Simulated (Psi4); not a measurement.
# OMP2/6-31G(d) (density fitting for correlation, spherical functions) run of CH6AlFSi (SMILES C[SiH2][AlH][F]), part 2 of 2

Psi4 1.11. Earlier steps stand in the parts before.

## 3. The doublet cation

The input, ch6alfsi.py:

```python
import psi4

psi4.set_memory('1600 MB')
psi4.set_num_threads(1)
psi4.set_output_file('output.dat', False)

mol = psi4.geometry("""
1 2
C      0.209300     1.522100    -0.549700
Si    -0.487300     0.185700     0.578100
Al     0.320500    -2.061900     0.018500
F     -0.271300    -3.324400     0.910100
H     -0.171000     2.504900    -0.262800
H     -0.069900     1.340800    -1.589900
H      1.299800     1.551100    -0.495300
H     -1.978700     0.198000     0.509600
H     -0.129200     0.490400     1.995500
H      1.361100    -2.457900    -1.111000
symmetry c1
""")

psi4.set_options({
    'reference': 'uhf',
    'puream': True,
    'e_convergence': 1e-09,
    'd_convergence': 1e-08,
    'scf_type': 'pk',
    'num_frozen_docc': 12,
    'maxiter': 100,
})

e_tot = psi4.energy("omp2/6-31G*")
print('E =', round(e_tot, 9))
```

The run is started by

```bash
python ch6alfsi.py
```

output.dat:

```text
Psi4 1.11 release

   => Loading Basis Set <=

    Name: 6-31G*
    Role: ORBITAL
    Keyword: BASIS

         ---------------------------------------------------------
                                   SCF
                              UHF Reference
                        1 Threads,   1525 MiB Core
         ---------------------------------------------------------

  ==> Geometry <==

    Molecular point group: c1
    Full point group: C1

    Geometry (in Angstrom), charge = 1, multiplicity = 2:

       Center              X                  Y                   Z               Mass
    ------------   -----------------  -----------------  -----------------  -----------------
         C            0.288793415735     2.518529586792    -0.836702241493    12.000000000000
         SI          -0.407806584265     1.182129586792     0.291097758507    27.976926534650
         AL           0.399993415735    -1.065470413208    -0.268502241493    26.981538530000
[... 6 lines of this table left out ...]
         H            1.440593415735    -1.461470413208    -1.398002241493     1.007825032230

  Running in c1 symmetry.

  Rotational constants: A =      0.40392  B =      0.05821  C =      0.05229 [cm^-1]
  Rotational constants: A =  12109.11495  B =   1745.02789  C =   1567.55368 [MHz]
  Nuclear repulsion =  191.941246076337649

  Charge       = 1
  Multiplicity = 2
  Electrons    = 47
  Nalpha       = 24
  Nbeta        = 23

  ==> Algorithm <==

  SCF Algorithm Type is PK.
  DIIS enabled.
  MOM disabled.
  Fractional occupation disabled.
  Guess Type is SAD.
  Energy threshold   = 1.00e-09
  Density threshold  = 1.00e-08
  Integral threshold = 1.00e-12

  ==> Primary Basis <==

  Basis Set: 6-31G*
    Blend: 6-31G*
    Number of shells: 40
    Number of basis functions: 76
    Number of Cartesian functions: 80
    Spherical Harmonics?: true
    Max angular momentum: 2

  ==> Integral Setup <==

  Using in-core PK algorithm.
   Calculation information:
      Number of atoms:                  10
      Number of AO shells:              40
      Number of primitives:            108
      Number of atomic orbitals:        80
      Number of basis functions:        76

      Integral cutoff                 1.00e-12
      Number of threads:                 1

  Performing in-core PK
  Using 8564402 doubles for integral storage.
  We computed 275613 shell quartets total.
  Whereas there are 336610 unique shell quartets.

  ==> DiskJK: Disk-Based J/K Matrices <==

    J tasked:                  Yes
    K tasked:                  Yes
    wK tasked:                  No
    Memory [MiB]:             1144
    Schwarz Cutoff:          1E-12

  Minimum eigenvalue in the overlap matrix is 1.0346545764E-02.
  Reciprocal condition number of the overlap matrix is 2.1170837773E-03.
    Using symmetric orthogonalization.

  ==> Pre-Iterations <==

  SCF Guess: Superposition of Atomic Densities via on-the-fly atomic UHF (no occupation information).

   -------------------------
    Irrep   Nso     Nmo
   -------------------------
     A         76      76
   -------------------------
    Total      76      76
   -------------------------

  ==> Iterations <==

                        Total Energy        Delta E     RMS |[F,P]|

   @UHF iter SAD:  -670.40108467345897   -6.70401e+02   0.00000e+00
   @UHF iter   1:  -671.22698522784106   -8.25901e-01   5.96671e-03 ADIIS/DIIS
   @UHF iter   2:  -671.31845014959947   -9.14649e-02   3.80928e-03 ADIIS/DIIS
   @UHF iter   3:  -671.34949294251351   -3.10428e-02   6.31207e-04 ADIIS/DIIS
   @UHF iter   4:  -671.35280097934344   -3.30804e-03   2.26445e-04 ADIIS/DIIS
   @UHF iter   5:  -671.35330893740979   -5.07958e-04   9.75507e-05 DIIS
   @UHF iter   6:  -671.35345322981914   -1.44292e-04   3.62045e-05 DIIS
   @UHF iter   7:  -671.35348309462915   -2.98648e-05   2.08755e-05 DIIS
   @UHF iter   8:  -671.35349634449221   -1.32499e-05   1.20515e-05 DIIS
   @UHF iter   9:  -671.35350159689733   -5.25241e-06   4.79805e-06 DIIS
   @UHF iter  10:  -671.35350230788254   -7.10985e-07   1.21338e-06 DIIS
   @UHF iter  11:  -671.35350232863345   -2.07509e-08   4.05369e-07 DIIS
   @UHF iter  12:  -671.35350233117026   -2.53681e-09   2.04384e-07 DIIS
   @UHF iter  13:  -671.35350233213262   -9.62359e-10   1.12786e-07 DIIS
   @UHF iter  14:  -671.35350233252836   -3.95744e-10   6.16483e-08 DIIS
   @UHF iter  15:  -671.35350233265376   -1.25397e-10   3.65194e-08 DIIS
   @UHF iter  16:  -671.35350233269446   -4.06999e-11   1.59936e-08 DIIS
   @UHF iter  17:  -671.35350233270310   -8.64020e-12   6.33349e-09 DIIS
  Energy and wave function converged.

  ==> Post-Iterations <==

   @Spin Contamination Metric:   2.507958670E-02
   @S^2 Expected:                7.500000000E-01
   @S^2 Observed:                7.750795867E-01
   @S   Expected:                5.000000000E-01
   @S   Observed:                5.000000000E-01

    Orbital Energies [Eh]
    ---------------------

    Alpha Occupied:

       1A    -69.001577     2A    -58.748690     3A    -26.443476
       4A    -11.406156     5A     -6.367777     6A     -5.170697
       7A     -4.479137     8A     -4.470272     9A     -4.469580
[... 4 lines of this table left out ...]
      22A     -0.687451    23A     -0.669522    24A     -0.662002

    Alpha Virtual:

      25A     -0.161248    26A     -0.103906    27A     -0.079203
      28A      0.005241    29A      0.009924    30A      0.014383
      31A      0.037964    32A      0.072130    33A      0.102218
[... 13 lines of this table left out ...]
      73A      2.304843    74A      2.404195    75A      2.408234
      76A      2.728392

    Beta Occupied:

[... 14 lines left out ...]
    Final Occupation by Irrep:
[... 6 lines left out ...]
  @UHF Final Energy:  -671.35350233270310
[... 3 lines left out ...]
    Nuclear Repulsion Energy =            191.9412460763376487
    One-Electron Energy =               -1304.3607678592684351
    Two-Electron Energy =                 441.0660194502276568
    Total Energy =                       -671.3535023327031013
[... 23 lines left out ...]
 Dipole X            :         -0.1174012            0.5408093            0.4234081
 Dipole Y            :        -10.9186877           12.2152278            1.2965401
 Dipole Z            :          2.1357214           -2.8410286           -0.7053072
[... 47 lines left out ...]
  DIE_IF_NOT_CONVERGED          => (empty)
[... 9 lines left out ...]
  E_CONVERGENCE                 => 1e-09           !
[... 16 lines left out ...]
  LS_THC_WEIGHTS_TOLERANCE      => (empty)
[... 1 line left out ...]
  MAX_MOGRAD_CONVERGENCE        => (empty)
[... 1 line left out ...]
  MBIS_D_CONVERGENCE            => (empty)
[... 30 lines left out ...]
  PCG_CONVERGENCE               => (empty)
[... 21 lines left out ...]
  RESTRICTED_UOCC               => (empty)
  RMS_MOGRAD_CONVERGENCE        => (empty)
  R_CONVERGENCE                 => (empty)
  SCF_TYPE                      => PK              !
  SCREENING                     => (empty)
  SCS_TYPE                      => (empty)
  SOCC                          => (empty)
  SOS_TYPE                      => (empty)
  TRIPLES_IABC_TYPE             => (empty)
  WFN                           => (empty)
  WFN_TYPE                      => DF-OMP2         !
  WRITER_FILE_LABEL             => (empty)
  ZORA_BASIS_TOLERANCE          => (empty)
  ZORA_NR_DEBUG                 => (empty)
  ZORA_PRUNING_SCHEME           => (empty)
  ZORA_RADIAL_POINTS            => (empty)
  ZORA_SPHERICAL_POINTS         => (empty)

	Warning: cc_lambda option is changed to TRUE
	For this residual convergence, default PCG convergence is:     1.00e-07
	For this energy convergence, default RMS orbital gradient is:     3.16e-07
	For this energy convergence, default MAX orbital gradient is:     2.00e-06

 ==============================================================================
 ==============================================================================
 ==============================================================================

                      DF-OMP2 (DF-OO-MP2)

 ==============================================================================
 ==============================================================================
 ==============================================================================

	MO Hessian type is changed to 'APPROX_DIAG'
	MO spaces...

	 FC   AOCC   BOCC  AVIR   BVIR   FV
	------------------------------------------
	 12    12    11    52     53     0
	Number of basis functions in the DF-HF basis: 502
	Number of basis functions in the DF-CC basis: 348

	Minimum required memory for amplitudes:      8.91 MB

	Computing DF-MP2 energy using SCF MOs (Canonical DF-MP2)...
	=======================================================================
	Nuclear Repulsion Energy (a.u.)    :   191.94124607633765
	DF-HF Energy (a.u.)                :  -671.35350233270310
	REF Energy (a.u.)                  :  -671.35350233270310
	Alpha-Alpha Contribution (a.u.)    :    -0.05089748930768
	Alpha-Beta Contribution (a.u.)     :    -0.32373427272225
	Beta-Beta Contribution (a.u.)      :    -0.04896848359036
	Scaled_SS Correlation Energy (a.u.):    -0.03328865763268
	Scaled_OS Correlation Energy (a.u.):    -0.38848112726670
	DF-SCS-MP2 Total Energy (a.u.)     :  -671.77527211760241
	DF-SOS-MP2 Total Energy (a.u.)     :  -671.77435688724199
	DF-SCS(N)-MP2 Total Energy (a.u.)  :  -671.52926644500360
	DF-MP2 Correlation Energy (a.u.)   :    -0.42360024562029
	DF-MP2 Total Energy (a.u.)         :  -671.77710257832337
	=======================================================================

	Number of alpha independent-pairs:1392
	Number of beta independent-pairs :1351

 ==============================================================================
 ================ Performing DF-OMP2 iterations... ============================
 ==============================================================================
	            Minimizing DF-MP2-L Functional
	            ------------------------------
 Iter       E_total           DE           RMS MO Grad      MAX MO Grad      RMS T2
 ----    ---------------    ----------     -----------      -----------     ----------
	successfully fired up coupled DIIS...
   1     -671.7830397328     -5.91e-03       1.74e-03         2.48e-02        2.28e-05
   2     -671.7842652401     -1.23e-03       9.06e-04         1.48e-02        9.85e-06
   3     -671.7846654890     -4.00e-04       5.18e-04         9.30e-03        5.56e-06
[... 6 lines of this table left out ...]
  10     -671.7851653472     -6.12e-06       3.71e-05         3.60e-04        4.22e-07
[... 26 lines of further cycles ...]
  37     -671.7851752237     -1.52e-10       2.61e-07         5.09e-06        1.39e-09
  38     -671.7851752238     -1.27e-10       2.20e-07         4.64e-06        1.11e-09
  39     -671.7851752239     -9.29e-11       1.86e-07         4.09e-06        8.09e-10
[... 6 lines of this table left out ...]
  46     -671.7851752242     -1.68e-11       7.59e-08         1.77e-06        3.12e-10

 ==============================================================================
 ======================== DF-OMP2 ITERATIONS ARE CONVERGED ====================
 ==============================================================================

	Computing MP2 energy using optimized MOs...
	=======================================================================
	Nuclear Repulsion Energy (a.u.)    :   191.94124607633765
	DF-HF Energy (a.u.)                :  -671.35350233270310
	REF Energy (a.u.)                  :  -671.34439299196640
	Alpha-Alpha Contribution (a.u.)    :    -0.05316311511991
	Alpha-Beta Contribution (a.u.)     :    -0.33548334294996
	Beta-Beta Contribution (a.u.)      :    -0.05213577414912
	Scaled_SS Correlation Energy (a.u.):    -0.03509962975634
	Scaled_OS Correlation Energy (a.u.):    -0.40258001153995
	DF-SCS-MP2 Total Energy (a.u.)     :  -671.78207263326271
	DF-SOS-MP2 Total Energy (a.u.)     :  -671.74697300350635
	DF-SCS(N)-MP2 Total Energy (a.u.)  :  -671.52971903707987
	DF-MP2 Correlation Energy (a.u.)   :    -0.43167289148232
	DF-MP2 Total Energy (a.u.)         :  -671.78517522418542
	=======================================================================

	=======================================================================
	================ DF-OMP2 FINAL RESULTS ================================
	=======================================================================
	Nuclear Repulsion Energy (a.u.)    :   191.94124607633765
	DF-HF Energy (a.u.)                :  -671.35350233270310
	REF Energy (a.u.)                  :  -671.34439299196640
	DF-SCS-OMP2 Total Energy (a.u.)    :  -671.78207263326271
	DF-SOS-OMP2 Total Energy (a.u.)    :  -671.74697300350635
	DF-SCS(N)-OMP2 Total Energy (a.u.) :  -671.52971903707987
	DF-OMP2 Correlation Energy (a.u.)  :    -0.43167289146902
	Edfomp2 - Eref (a.u.)              :    -0.44078223220572
	DF-OMP2 Total Energy (a.u.)        :  -671.78517522417212
	=======================================================================

	total time  =         22 seconds =       0.37 minutes
```

The script printed:

```text
E = -671.785175224
```

It took 25 s on 1 thread of Intel Xeon 6975P-C (Granite Rapids), shared host; peak memory 0.28 GiB.

## 4. Results

The summary covers parts 1 to 2.

Level: OMP2/6-31G* (density fitting for correlation, spherical functions), 12 core orbitals frozen.

```
                                                                  quantity          value
                                            singlet CH6AlFSi: total energy  -672.12652 Eh
                     singlet CH6AlFSi: HOMO energy (Hartree–Fock orbitals)      -10.08 eV
                     singlet CH6AlFSi: LUMO energy (Hartree–Fock orbitals)        1.22 eV
                   singlet CH6AlFSi: HOMO–LUMO gap (Hartree–Fock orbitals)       11.30 eV
            singlet CH6AlFSi: correlation energy (12 core orbitals frozen)     -439.0 mEh
                                              doublet cation: total energy  -671.78518 Eh
doublet cation: HOMO energy (Hartree–Fock orbitals) (highest over α and β)      -17.73 eV
 doublet cation: LUMO energy (Hartree–Fock orbitals) (lowest over α and β)       -8.13 eV
              doublet cation: correlation energy (12 core orbitals frozen)     -431.7 mEh
                         doublet cation: ⟨S²⟩ of the reference determinant          0.775
                        vertical ionisation energy (to the doublet cation)       9.289 eV
```

In words: Removing an electron at fixed nuclei costs 9.29 eV (896 kJ/mol).
